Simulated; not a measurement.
# LiAg3: the cost of one run

Method: DFT PBE, scalar-relativistic, plane waves, PAW.

### Step 1. The starting structure

Symmetry: Pm-3m, No. 221, cubic system. Conventional cell: a = 4.045 Å, b = 4.045 Å, c = 4.045 Å, α = 90.00°, β = 90.00°, γ = 90.00°. Around Li (site symmetry m-3m) lie 12 Ag at 2.86 Å. Ag (site symmetry 4/mmm) has 4 Li at 2.86 Å and 8 Ag at 2.86 Å as nearest neighbours.

As a file:

```
CELL_PARAMETERS angstrom
4.04513 0.00000 0.00000
0.00000 4.04513 0.00000
0.00000 0.00000 4.04513
ATOMIC_POSITIONS crystal
Li 0.00000 0.00000 0.00000
Ag 0.00000 0.50000 0.50000
Ag 0.50000 0.00000 0.50000
Ag 0.50000 0.50000 0.00000
```

The structure comes from the Materials Project (structure only).

### Step 2. A change within a subgroup

What differs from the listed cell: strain xx, yy, zz, yz, xz, xy = +4.6, +1.6, +4.6, +0.0, +0.0, +0.0 %; atoms moved by 0.06 Å root mean square, at most 0.08 Å.

input.yaml reads:

```yaml
crystal:
  lattice:
    - [4.2317697247, 0.0, 0.0]
    - [0.0, 4.1104158985, 0.0]
    - [0.0, 0.0, 4.2317697247]
  atoms:
    - { symbol: Li, position: [0.0, 0.0, 0.0] }
    - { symbol: Ag, position: [0.0, 0.5209765484, 0.5] }
    - { symbol: Ag, position: [0.5, 0.0, 0.5] }
    - { symbol: Ag, position: [0.5, 0.4790234516, 0.0] }
basis:
  ecutwfc: 420
kpoints:
  mp_grid: { grid: [10, 10, 10] }
hamiltonian:
  xc: pbe
scf:
  occupations: { method: gaussian, width: 0.1 }
output:
  forces: true
  stress: true
  eigenvalues: true
  populations: true
```

Command:

```console
> dft run input.yaml --threads 1 --pin off --max-ram 1331MiB --backend cpu --events-out ev --progress --plain --runs-dir out
```

**Question.** How long does this run take on 1 thread of an x86-64 CPU, shared host, and how much memory does it need?

About 59 s, with a peak of 0.49 GiB.
